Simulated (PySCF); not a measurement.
**C3H7AlClN: core binding energies at several levels of theory**

How much do the core binding energies of C3H7AlClN (`CCC#[N+][AlH2-][Cl]`) depend on the level of theory, and what does each level cost?

Programs: PySCF 2.14.0, with density-fitted response routines of our own. Each step states its level of theory. These are calculated values for one molecule in the gas phase, unless marked as measured. Atoms are numbered from 0 throughout.

### Step 1. The molecule as given

13 atoms, charge 0, multiplicity 1; geometry from: GFN2-xTB. The atoms were then displaced at random by about 0.01 Å, so the start is not that level's minimum.

Bonds of the start (Å): C0–C1 1.50, C1–C2 1.41, C2–N3 1.20, N3–Al4 1.97, Al4–Cl5 2.05, C0–H6 1.09, C0–H7 1.09, C0–H8 1.11, C1–H9 1.09, C1–H10 1.11, Al4–H11 1.58, Al4–H12 1.52.

### Step 2. Optimising the geometry at PBE0-D3(BJ)/def2-SVP

Job settings and geometry (Å):

```
{"job": {"xc": "PBE0", "basis": "def2-SVP", "d3": "d3bj", "grid": 1, "shake": 0.01, "kind": "geom"}, "charge": 0, "multiplicity": 1}
C     -2.006510     0.487710    -0.375910
C     -1.370480    -0.783380     0.112950
C      0.005880    -0.768430    -0.211380
N      1.171580    -0.718290    -0.484020
Al     2.892350     0.228940    -0.311580
Cl     2.425070     1.991350    -1.255030
H     -1.946160     0.586420    -1.461570
H     -3.059910     0.520370    -0.100840
H     -1.543250     1.387150     0.076680
H     -1.831210    -1.657790    -0.336870
H     -1.469830    -0.870420     1.210240
H      2.869890     0.285570     1.263700
H      3.868390    -0.706070    -0.997930
```

Command:

```
OMP_NUM_THREADS=1 python probes_run.py task.json out
```

One launch serves the whole session: the jobs run in the order shown.

The log of the run:

```text
step   0  E = -875.15041224  max force = 0.120186
step   1  E = -875.16351645  max force = 0.022684
step   2  E = -875.16453582  max force = 0.004022
step   3  E = -875.16515368  max force = 0.012478
step   4  E = -875.16538987  max force = 0.003259
step   5  E = -875.16557689  max force = 0.003333
step   6  E = -875.16567940  max force = 0.003443
step   7  E = -875.16576677  max force = 0.002051
step   8  E = -875.16580118  max force = 0.001589
step   9  E = -875.16581165  max force = 0.001474
step  10  E = -875.16581149  max force = 0.001480
step  11  E = -875.16580979  max force = 0.001596
step  12  E = -875.16580792  max force = 0.001647
step  13  E = -875.16580658  max force = 0.001691
step  14  E = -875.16580628  max force = 0.001695
step  15  E = -875.16580606  max force = 0.001702
step  16  E = -875.16580589  max force = 0.001706
step  17  E = -875.16580568  max force = 0.001713
step  18  E = -875.16580549  max force = 0.001719
step  19  E = -875.16580530  max force = 0.001724
step  20  E = -875.16580511  max force = 0.001731
step  21  E = -875.16580493  max force = 0.001737
step  22  E = -875.16580475  max force = 0.001743
step  23  E = -875.16580458  max force = 0.001748
step  24  E = -875.16580441  max force = 0.001754
step  25  E = -875.16580425  max force = 0.001758
step  26  E = -875.16580408  max force = 0.001764
step  27  E = -875.16580393  max force = 0.001768
step  28  E = -875.16580377  max force = 0.001774
step  29  E = -875.16580362  max force = 0.001777
step  30  E = -875.16580346  max force = 0.001783
step  31  E = -875.16580331  max force = 0.001786
step  32  E = -875.16580317  max force = 0.001791
step  33  E = -875.16580303  max force = 0.001794
step  34  E = -875.16580289  max force = 0.001799
step  35  E = -875.16580276  max force = 0.001803
step  36  E = -875.16580263  max force = 0.001805
step  37  E = -875.16580250  max force = 0.001810
step  38  E = -875.16580237  max force = 0.001813
step  39  E = -875.16580224  max force = 0.001817
step  40  E = -875.16580212  max force = 0.001822
step  41  E = -875.16580200  max force = 0.001824
step  42  E = -875.16580194  max force = 0.001828
step  43  E = -875.16580191  max force = 0.001829
step  44  E = -875.16580184  max force = 0.001832
step  45  E = -875.16580181  max force = 0.001833
optimisation not converged
```

Wall time 4.7 min (1 thread of Arm Neoverse V1, shared host); peak memory 0.51 GiB.

Relaxation path: (not every step is listed)

```csv
step,energy from step 0 (eV),largest force component (eV/Å)
0,0.0000,6.1802
1,-0.3566,1.1665
2,-0.3843,0.2068
3,-0.4011,0.6416
4,-0.4076,0.1676
5,-0.4127,0.1714
6,-0.4154,0.1770
7,-0.4178,0.1055
8,-0.4188,0.0817
11,-0.4190,0.0821
14,-0.4189,0.0872
17,-0.4189,0.0881
20,-0.4189,0.0890
23,-0.4188,0.0899
26,-0.4188,0.0907
29,-0.4188,0.0914
32,-0.4188,0.0921
35,-0.4188,0.0927
38,-0.4188,0.0932
40,-0.4188,0.0937
41,-0.4188,0.0938
42,-0.4188,0.0940
43,-0.4188,0.0941
44,-0.4188,0.0942
45,-0.4188,0.0943
```

Distances of close pairs at the start and the end, largest changes first:

```csv
bond,before (Å),after (Å),change (Å)
Al4–Cl5,2.053,2.151,+0.098
Al4–H12,1.516,1.591,+0.075
N3–Al4,1.972,2.024,+0.052
C2–N3,1.198,1.151,-0.047
C1–C2,1.414,1.451,+0.037
C0–C1,1.503,1.529,+0.026
Al4–H11,1.576,1.593,+0.017
C1–H9,1.086,1.102,+0.016
```

The next job starts from the end point, and lists it.

The optimisation stopped before it met its thresholds, so this geometry is not quite a stationary point, and what follows inherits that.

```csv
at the end point,value
point group (found at 0.08 Å tolerance),C1
"rotational constants (GHz, main isotopes)","4.149, 0.906, 0.760"
dipole moment (D),9.13
```

### Step 3. Core holes by ΔSCF: SCAN, X2C

Job settings and geometry (Å):

```
{"job": {"kind": "xps"}, "charge": 0, "multiplicity": 1}
C     -2.198673     0.522678    -0.419082
C     -1.437641    -0.702148     0.089788
C     -0.001123    -0.548410    -0.043619
N      1.131549    -0.379321    -0.162045
Al     3.099636     0.084349    -0.255484
Cl     2.875412     1.919427    -1.355445
H     -1.992612     0.704057    -1.482881
H     -3.277449     0.356984    -0.297067
H     -1.919516     1.423974     0.143837
H     -1.723335    -1.613990    -0.459764
H     -1.646632    -0.894447     1.154932
H      3.414749     0.255176     1.296739
H      3.683390    -1.144171    -1.081636
```

Method: delta-SCF UKS SCAN, pcX-2 on the ionised atom, pcseg-1 elsewhere, spin-free X2C.

The log of the run:

```text
ground state, core basis on atom 0 (C), 158 functions
  cycle   1  E = -877.53990228  |g| = 4.99e-01
  cycle   2  E = -877.39686785  |g| = 9.42e-01
  cycle   3  E = -877.58989980  |g| = 2.95e-01
  cycle   4  E = -877.61019341  |g| = 5.74e-02
  cycle   5  E = -877.61104030  |g| = 1.14e-02
  cycle   6  E = -877.61107443  |g| = 3.37e-03
  cycle   7  E = -877.61107733  |g| = 1.05e-03
  cycle   8  E = -877.61107604  |g| = 2.82e-04
  E(ground) = -877.65586134 Eh
hole in C 1s of atom 0
  cycle   1  E = -866.31261544  |g| = 1.50e+00
  cycle   2  E = -851.30679963  |g| = 4.19e+00
  cycle   3  E = -866.53387906  |g| = 7.50e-01
  cycle   4  E = -866.47617533  |g| = 8.94e-01
  cycle   5  E = -866.83689665  |g| = 2.59e-01
  cycle   6  E = -866.86612092  |g| = 8.58e-02
  cycle   7  E = -866.87027409  |g| = 1.86e-02
  cycle   8  E = -866.87048793  |g| = 5.69e-03
  cycle   9  E = -866.87050760  |g| = 2.27e-03
  cycle  10  E = -866.87051199  |g| = 1.12e-03
  cycle  11  E = -866.87051331  |g| = 4.20e-04
  E(ion) = -866.91438491 Eh   <S^2> = 0.7679   hole on atom = 1.000   binding energy = 292.290 eV
ground state, core basis on atom 1 (C), 158 functions
  cycle   1  E = -877.61257463  |g| = 5.85e-02
  cycle   2  E = -877.61250422  |g| = 2.58e-02
  cycle   3  E = -877.61244249  |g| = 3.10e-02
  cycle   4  E = -877.61261815  |g| = 1.46e-02
  cycle   5  E = -877.61266688  |g| = 3.90e-04
  cycle   6  E = -877.61266695  |g| = 1.01e-04
  E(ground) = -877.65751627 Eh
hole in C 1s of atom 1
  cycle   1  E = -866.26585560  |g| = 1.51e+00
  cycle   2  E = -851.47990077  |g| = 4.48e+00
  cycle   3  E = -866.42032042  |g| = 8.27e-01
  cycle   4  E = -866.45078932  |g| = 8.98e-01
  cycle   5  E = -866.56182716  |g| = 5.88e-01
  cycle   6  E = -866.82023333  |g| = 9.08e-02
  cycle   7  E = -866.82409961  |g| = 5.10e-02
  cycle   8  E = -866.82565543  |g| = 1.33e-02
  cycle   9  E = -866.82575994  |g| = 5.33e-03
  cycle  10  E = -866.82578897  |g| = 2.61e-03
  cycle  11  E = -866.82580197  |g| = 1.46e-03
  cycle  12  E = -866.82580738  |g| = 1.06e-03
  cycle  13  E = -866.82580972  |g| = 4.77e-04
  E(ion) = -866.86993938 Eh   <S^2> = 0.7713   hole on atom = 1.000   binding energy = 293.545 eV
ground state, core basis on atom 2 (C), 158 functions
  cycle   1  E = -877.61597359  |g| = 5.96e-02
  cycle   2  E = -877.61570101  |g| = 4.14e-02
  cycle   3  E = -877.61533365  |g| = 5.78e-02
  cycle   4  E = -877.61605847  |g| = 9.92e-03
  cycle   5  E = -877.61608353  |g| = 3.70e-04
  cycle   6  E = -877.61608374  |g| = 1.03e-04
  E(ground) = -877.66261933 Eh
hole in C 1s of atom 2
  cycle   1  E = -866.25100644  |g| = 1.50e+00
  cycle   2  E = -859.28699706  |g| = 3.17e+00
  cycle   3  E = -866.30480647  |g| = 9.00e-01
  cycle   4  E = -866.47290838  |g| = 8.86e-01
  cycle   5  E = -866.33475055  |g| = 8.21e-01
  cycle   6  E = -866.80302739  |g| = 1.77e-01
  cycle   7  E = -866.79939768  |g| = 1.83e-01
  cycle   8  E = -866.82294932  |g| = 4.33e-02
  cycle   9  E = -866.82440437  |g| = 2.44e-02
  cycle  10  E = -866.82498478  |g| = 7.11e-03
  cycle  11  E = -866.82505382  |g| = 4.20e-03
  cycle  12  E = -866.82508438  |g| = 2.64e-03
  cycle  13  E = -866.82509488  |g| = 9.87e-04
  cycle  14  E = -866.82509651  |g| = 4.24e-04
  E(ion) = -866.86995031 Eh   <S^2> = 0.9364   hole on atom = 1.000   binding energy = 293.683 eV
ground state, core basis on atom 3 (N), 158 functions
  cycle   1  E = -877.62748351  |g| = 7.40e-02
  cycle   2  E = -877.62710648  |g| = 4.74e-02
  cycle   3  E = -877.62633165  |g| = 7.61e-02
  cycle   4  E = -877.62757024  |g| = 7.78e-03
  cycle   5  E = -877.62758488  |g| = 6.61e-04
  cycle   6  E = -877.62758643  |g| = 1.53e-04
  E(ground) = -877.67070354 Eh
hole in N 1s of atom 3
  cycle   1  E = -861.96438788  |g| = 1.86e+00
  cycle   2  E = -856.65569341  |g| = 2.83e+00
  cycle   3  E = -861.83380160  |g| = 1.09e+00
  cycle   4  E = -862.53979097  |g| = 5.81e-01
  cycle   5  E = -862.64315161  |g| = 2.85e-01
  cycle   6  E = -862.29421956  |g| = 6.36e-01
  cycle   7  E = -862.67453811  |g| = 6.00e-02
  cycle   8  E = -862.67836486  |g| = 1.31e-02
  cycle   9  E = -862.67849148  |g| = 9.74e-03
  cycle  10  E = -862.67862873  |g| = 4.33e-03
  cycle  11  E = -862.67871592  |g| = 4.10e-03
  cycle  12  E = -862.67880908  |g| = 3.32e-03
  cycle  13  E = -862.67886743  |g| = 2.75e-03
  cycle  14  E = -862.67890554  |g| = 1.64e-03
  cycle  15  E = -862.67890991  |g| = 7.73e-04
  cycle  16  E = -862.67890915  |g| = 7.86e-04
  cycle  17  E = -862.67891099  |g| = 1.90e-04
  E(ion) = -862.72171484 Eh   <S^2> = 0.8328   hole on atom = 1.000   binding energy = 406.783 eV
ground state, core basis on atom 4 (Al), 169 functions
  cycle   1  E = -877.68330381  |g| = 2.43e-01
  cycle   2  E = -877.68340700  |g| = 4.82e-02
  cycle   3  E = -877.68343869  |g| = 3.53e-02
  cycle   4  E = -877.68357800  |g| = 1.81e-02
  cycle   5  E = -877.68364703  |g| = 3.42e-03
  cycle   6  E = -877.68365331  |g| = 2.45e-04
  E(ground) = -877.69152917 Eh
hole in Al 1s of atom 4
  cycle   1  E = -819.11274446  |g| = 3.97e+00
  cycle   2  E = -819.28120145  |g| = 2.00e+00
  cycle   3  E = -819.57344659  |g| = 9.83e-01
  cycle   4  E = -819.92453972  |g| = 6.44e-01
  cycle   5  E = -820.09080922  |g| = 2.15e-01
  cycle   6  E = -820.11660508  |g| = 3.48e-02
  cycle   7  E = -820.11732855  |g| = 1.23e-02
  cycle   8  E = -820.11743136  |g| = 3.24e-03
  cycle   9  E = -820.11743618  |g| = 8.25e-04
  cycle  10  E = -820.11743841  |g| = 2.62e-04
  E(ion) = -820.12776555 Eh   <S^2> = 0.7519   hole on atom = 1.000   binding energy = 1566.390 eV
hole in Al 2p of atom 4
  cycle   1  E = -874.45297538  |g| = 1.07e+00
  cycle   2  E = -874.34694437  |g| = 9.93e-01
  cycle   3  E = -874.59266057  |g| = 5.22e-01
  cycle   4  E = -874.71401434  |g| = 2.03e-01
  cycle   5  E = -874.72944933  |g| = 7.84e-02
  cycle   6  E = -874.73299704  |g| = 1.09e-02
  cycle   7  E = -874.73307032  |g| = 4.38e-03
  cycle   8  E = -874.73308432  |g| = 9.68e-04
  cycle   9  E = -874.73308441  |g| = 3.22e-04
  E(ion) = -874.74801057 Eh   <S^2> = 0.7513   hole on atom = 1.003   binding energy = 80.097 eV
  2p3/2 = 79.754 eV   2p1/2 = 80.244 eV
ground state, core basis on atom 5 (Cl), 169 functions
  cycle   1  E = -877.79661890  |g| = 4.86e-01
  cycle   2  E = -877.79671169  |g| = 4.86e-02
  cycle   3  E = -877.79607338  |g| = 6.38e-02
  cycle   4  E = -877.79667336  |g| = 3.68e-02
  cycle   5  E = -877.79697329  |g| = 3.91e-03
  cycle   6  E = -877.79697668  |g| = 1.35e-04
  E(ground) = -877.82367633 Eh
hole in Cl 1s of atom 5
  cycle   1  E = -772.65594477  |g| = 5.47e+00
  cycle   2  E = -773.35354009  |g| = 2.05e+00
  cycle   3  E = -773.78450283  |g| = 5.55e-01
  cycle   4  E = -773.82490270  |g| = 4.02e-01
  cycle   5  E = -773.88732848  |g| = 1.66e-01
  cycle   6  E = -773.89952246  |g| = 1.77e-02
  cycle   7  E = -773.89960747  |g| = 8.34e-03
  cycle   8  E = -773.89963610  |g| = 2.32e-03
  cycle   9  E = -773.89963690  |g| = 5.21e-04
  cycle  10  E = -773.89963731  |g| = 1.48e-04
  E(ion) = -773.93587181 Eh   <S^2> = 0.7519   hole on atom = 1.000   binding energy = 2826.931 eV
hole in Cl 2p of atom 5
  cycle   1  E = -869.79286705  |g| = 1.70e+00
  cycle   2  E = -869.95442222  |g| = 1.14e+00
  cycle   3  E = -870.23779050  |g| = 1.98e-01
  cycle   4  E = -870.21919952  |g| = 2.82e-01
  cycle   5  E = -870.25529821  |g| = 3.18e-02
  cycle   6  E = -870.25581249  |g| = 6.16e-03
  cycle   7  E = -870.25583499  |g| = 2.23e-03
  cycle   8  E = -870.25583763  |g| = 6.40e-04
  cycle   9  E = -870.25583852  |g| = 1.59e-04
  E(ion) = -870.29291655 Eh   <S^2> = 0.7517   hole on atom = 1.001   binding energy = 204.922 eV
  2p3/2 = 204.351 eV   2p1/2 = 206.004 eV
```

Wall time 60 s (1 thread of Arm Neoverse V1, shared host); peak memory 0.64 GiB.

The holes in one table. −ε is the ground-state orbital energy:

```csv
hole,stands for,environment,ΔSCF (eV; 2p as the shell's mean),−ε (eV),⟨S²⟩
C1s on C0,C0,methyl carbon,292.29,275.1,0.768
C1s on C1,C1,sp3 CH2 α to a nitrile,293.54,276.4,0.771
C1s on C2,C2,nitrilium-type carbon,293.68 (doubtful),276.9,0.936
N1s on N3,N3,donor nitrogen of a Lewis adduct,406.78,388.0,0.833
Al1s on Al4,Al4,"aluminium bonded to Cl, N, 2 H",1566.39,1517.7,0.752
Al2p on Al4,Al4,"aluminium bonded to Cl, N, 2 H",79.92,70.2,0.751
Cl1s on Cl5,Cl5,chlorine bonded to Al,2826.93,2762.0,0.752
Cl2p on Cl5,Cl5,chlorine bonded to Al,204.90,191.8,0.752
```

Doubtful: the ion did not converge, its hole moved, or its ⟨S²⟩ is well above 0.75. Rows just under that mark are hardly safer.

With the spin-orbit splitting: Al4 2p3/2 79.75, 2p1/2 80.24 eV; Cl5 2p3/2 204.35, 2p1/2 206.00 eV. The table gives each 2p level as the mean over the whole 2p shell (two parts 2p3/2, one part 2p1/2), which differs a little from the single hole in the log.

### Step 4. Core holes by ΔSCF: B3LYP, X2C

Settings changed since step 3:

```diff
@@ -1,2 +1,2 @@
-{"job": {"kind": "xps"}, "charge": 0, "multiplicity": 1}
+{"job": {"kind": "xps", "xc": "B3LYP"}, "charge": 0, "multiplicity": 1}
 C     -2.198673     0.522678    -0.419082
```

With the program's defaults for keys left out, this is: delta-SCF UKS B3LYP, pcX-2 on the ionised atom, pcseg-1 elsewhere, spin-free X2C.

The log of the run:

```text
ground state, core basis on atom 0 (C), 158 functions
  cycle   1  E = -877.65348042  |g| = 4.84e-01
  cycle   2  E = -877.52524213  |g| = 9.28e-01
  cycle   3  E = -877.71159478  |g| = 2.00e-01
  cycle   4  E = -877.72073350  |g| = 4.65e-02
  cycle   5  E = -877.72125960  |g| = 6.38e-03
  cycle   6  E = -877.72127058  |g| = 2.00e-03
  cycle   7  E = -877.72127214  |g| = 3.02e-04
  E(ground) = -877.72160874 Eh
hole in C 1s of atom 0
  cycle   1  E = -866.42662233  |g| = 1.51e+00
  cycle   2  E = -862.13885379  |g| = 2.83e+00
  cycle   3  E = -866.72631823  |g| = 6.20e-01
  cycle   4  E = -866.76161847  |g| = 6.98e-01
  cycle   5  E = -866.95804013  |g| = 1.93e-01
  cycle   6  E = -866.97422019  |g| = 5.96e-02
  cycle   7  E = -866.97591490  |g| = 8.71e-03
  cycle   8  E = -866.97595982  |g| = 2.60e-03
  cycle   9  E = -866.97596510  |g| = 9.43e-04
  cycle  10  E = -866.97596654  |g| = 3.87e-04
  E(ion) = -866.97632243 Eh   <S^2> = 0.7598   hole on atom = 1.000   binding energy = 292.394 eV
ground state, core basis on atom 1 (C), 158 functions
  cycle   1  E = -877.72211460  |g| = 4.24e-02
  cycle   2  E = -877.72205933  |g| = 2.14e-02
  cycle   3  E = -877.72197649  |g| = 2.91e-02
  cycle   4  E = -877.72215265  |g| = 6.53e-03
  cycle   5  E = -877.72216220  |g| = 2.60e-04
  E(ground) = -877.72241692 Eh
hole in C 1s of atom 1
  cycle   1  E = -866.38006360  |g| = 1.51e+00
  cycle   2  E = -855.38132257  |g| = 3.95e+00
  cycle   3  E = -866.56107698  |g| = 7.64e-01
  cycle   4  E = -866.68300802  |g| = 7.64e-01
  cycle   5  E = -866.89476958  |g| = 2.39e-01
  cycle   6  E = -866.92888623  |g| = 7.06e-02
  cycle   7  E = -866.93146882  |g| = 1.09e-02
  cycle   8  E = -866.93153395  |g| = 3.24e-03
  cycle   9  E = -866.93154117  |g| = 1.13e-03
  cycle  10  E = -866.93154263  |g| = 5.00e-04
  cycle  11  E = -866.93154260  |g| = 2.37e-04
  E(ion) = -866.93183553 Eh   <S^2> = 0.7593   hole on atom = 1.000   binding energy = 293.627 eV
ground state, core basis on atom 2 (C), 158 functions
  cycle   1  E = -877.72657170  |g| = 4.67e-02
  cycle   2  E = -877.72638151  |g| = 3.76e-02
  cycle   3  E = -877.72644191  |g| = 3.38e-02
  cycle   4  E = -877.72666765  |g| = 8.21e-03
  cycle   5  E = -877.72668531  |g| = 5.02e-04
  cycle   6  E = -877.72668521  |g| = 9.58e-05
  E(ground) = -877.72678960 Eh
hole in C 1s of atom 2
  cycle   1  E = -866.36239483  |g| = 1.51e+00
  cycle   2  E = -861.48531874  |g| = 2.78e+00
  cycle   3  E = -866.42076784  |g| = 8.89e-01
  cycle   4  E = -866.66889528  |g| = 7.58e-01
  cycle   5  E = -866.87349551  |g| = 2.94e-01
  cycle   6  E = -866.91990300  |g| = 4.80e-02
  cycle   7  E = -866.92093017  |g| = 2.38e-02
  cycle   8  E = -866.92135117  |g| = 7.23e-03
  cycle   9  E = -866.92143958  |g| = 3.78e-03
  cycle  10  E = -866.92150154  |g| = 2.94e-03
  cycle  11  E = -866.92152844  |g| = 1.69e-03
  cycle  12  E = -866.92153352  |g| = 5.90e-04
  cycle  13  E = -866.92153448  |g| = 2.39e-04
  E(ion) = -866.92170511 Eh   <S^2> = 0.8437   hole on atom = 1.000   binding energy = 294.021 eV
ground state, core basis on atom 3 (N), 158 functions
  cycle   1  E = -877.73526543  |g| = 6.08e-02
  cycle   2  E = -877.73400665  |g| = 8.46e-02
  cycle   3  E = -877.73523772  |g| = 3.55e-02
  cycle   4  E = -877.73550168  |g| = 1.51e-03
  cycle   5  E = -877.73550098  |g| = 2.02e-04
  E(ground) = -877.73565844 Eh
hole in N 1s of atom 3
  cycle   1  E = -862.08008440  |g| = 1.86e+00
  cycle   2  E = -856.85824418  |g| = 2.84e+00
  cycle   3  E = -862.02978915  |g| = 1.04e+00
  cycle   4  E = -862.67978194  |g| = 5.04e-01
  cycle   5  E = -862.75719139  |g| = 2.40e-01
  cycle   6  E = -862.76958289  |g| = 1.20e-01
  cycle   7  E = -862.78255737  |g| = 1.32e-02
  cycle   8  E = -862.78269942  |g| = 4.69e-03
  cycle   9  E = -862.78271823  |g| = 1.88e-03
  cycle  10  E = -862.78272142  |g| = 1.12e-03
  cycle  11  E = -862.78272471  |g| = 5.82e-04
  cycle  12  E = -862.78272684  |g| = 1.97e-04
  E(ion) = -862.78292473 Eh   <S^2> = 0.7691   hole on atom = 1.000   binding energy = 406.885 eV
ground state, core basis on atom 4 (Al), 169 functions
  cycle   1  E = -877.76670517  |g| = 1.42e-01
  cycle   2  E = -877.76621742  |g| = 7.06e-02
  cycle   3  E = -877.76516707  |g| = 9.57e-02
  cycle   4  E = -877.76706241  |g| = 1.62e-02
  cycle   5  E = -877.76711483  |g| = 1.37e-03
  cycle   6  E = -877.76711384  |g| = 1.42e-04
  E(ground) = -877.76705877 Eh
hole in Al 1s of atom 4
  cycle   1  E = -819.22528097  |g| = 4.02e+00
  cycle   2  E = -819.54593296  |g| = 1.92e+00
  cycle   3  E = -819.93102008  |g| = 7.66e-01
  cycle   4  E = -820.11304843  |g| = 5.44e-01
  cycle   5  E = -820.23183359  |g| = 1.50e-01
  cycle   6  E = -820.24352825  |g| = 2.14e-02
  cycle   7  E = -820.24379299  |g| = 6.34e-03
  cycle   8  E = -820.24381851  |g| = 1.10e-03
  cycle   9  E = -820.24381970  |g| = 2.52e-04
  E(ion) = -820.24376345 Eh   <S^2> = 0.7517   hole on atom = 1.000   binding energy = 1565.289 eV
hole in Al 2p of atom 4
  cycle   1  E = -874.54495892  |g| = 1.08e+00
  cycle   2  E = -874.53013339  |g| = 9.00e-01
  cycle   3  E = -874.74497150  |g| = 3.98e-01
  cycle   4  E = -874.81371150  |g| = 1.48e-01
  cycle   5  E = -874.82164918  |g| = 5.16e-02
  cycle   6  E = -874.82316004  |g| = 5.85e-03
  cycle   7  E = -874.82318245  |g| = 1.09e-03
  cycle   8  E = -874.82318297  |g| = 3.18e-04
  E(ion) = -874.82311864 Eh   <S^2> = 0.7512   hole on atom = 1.003   binding energy = 80.109 eV
  2p3/2 = 79.874 eV   2p1/2 = 80.310 eV
ground state, core basis on atom 5 (Cl), 169 functions
  cycle   1  E = -877.90475496  |g| = 2.63e-01
  cycle   2  E = -877.90488023  |g| = 4.25e-02
  cycle   3  E = -877.90462895  |g| = 4.62e-02
  cycle   4  E = -877.90496045  |g| = 2.40e-02
  cycle   5  E = -877.90507790  |g| = 2.20e-03
  cycle   6  E = -877.90507916  |g| = 1.43e-04
  E(ground) = -877.90530147 Eh
hole in Cl 1s of atom 5
  cycle   1  E = -772.85841058  |g| = 5.52e+00
  cycle   2  E = -773.57759472  |g| = 2.04e+00
  cycle   3  E = -774.02871556  |g| = 4.91e-01
  cycle   4  E = -774.07700149  |g| = 2.62e-01
  cycle   5  E = -774.09938008  |g| = 1.29e-01
  cycle   6  E = -774.10642773  |g| = 4.33e-03
  cycle   7  E = -774.10643396  |g| = 2.36e-03
  cycle   8  E = -774.10643548  |g| = 2.76e-04
  E(ion) = -774.10659278 Eh   <S^2> = 0.7511   hole on atom = 1.000   binding energy = 2824.507 eV
hole in Cl 2p of atom 5
  cycle   1  E = -869.92547637  |g| = 1.66e+00
  cycle   2  E = -870.11491544  |g| = 1.11e+00
  cycle   3  E = -870.37985369  |g| = 1.27e-01
  cycle   4  E = -870.37117997  |g| = 1.92e-01
  cycle   5  E = -870.38697052  |g| = 1.56e-02
  cycle   6  E = -870.38708951  |g| = 1.67e-03
  cycle   7  E = -870.38709042  |g| = 6.90e-04
  cycle   8  E = -870.38709166  |g| = 1.68e-04
  E(ion) = -870.38719398 Eh   <S^2> = 0.7517   hole on atom = 1.001   binding energy = 204.578 eV
  2p3/2 = 203.976 eV   2p1/2 = 205.623 eV
```

It took 78 s on 1 thread of Arm Neoverse V1, shared host; peak memory 0.71 GiB.

The holes in one table. −ε is the ground-state orbital energy:

```csv
hole,stands for,environment,ΔSCF (eV; 2p as the shell's mean),−ε (eV),⟨S²⟩
C1s on C0,C0,methyl carbon,292.39,278.4,0.760
C1s on C1,C1,sp3 CH2 α to a nitrile,293.63,279.7,0.759
C1s on C2,C2,nitrilium-type carbon,294.02,280.3,0.844
N1s on N3,N3,donor nitrogen of a Lewis adduct,406.88,391.9,0.769
Al1s on Al4,Al4,"aluminium bonded to Cl, N, 2 H",1565.29,1526.8,0.752
Al2p on Al4,Al4,"aluminium bonded to Cl, N, 2 H",80.02,72.3,0.751
Cl1s on Cl5,Cl5,chlorine bonded to Al,2824.51,2770.3,0.751
Cl2p on Cl5,Cl5,chlorine bonded to Al,204.52,194.5,0.752
```

With the spin-orbit splitting: Al4 2p3/2 79.87, 2p1/2 80.31 eV; Cl5 2p3/2 203.98, 2p1/2 205.62 eV. The table gives each 2p level as the mean over the whole 2p shell (two parts 2p3/2, one part 2p1/2), which differs a little from the single hole in the log.

(Part 1 of 4 ends here.)
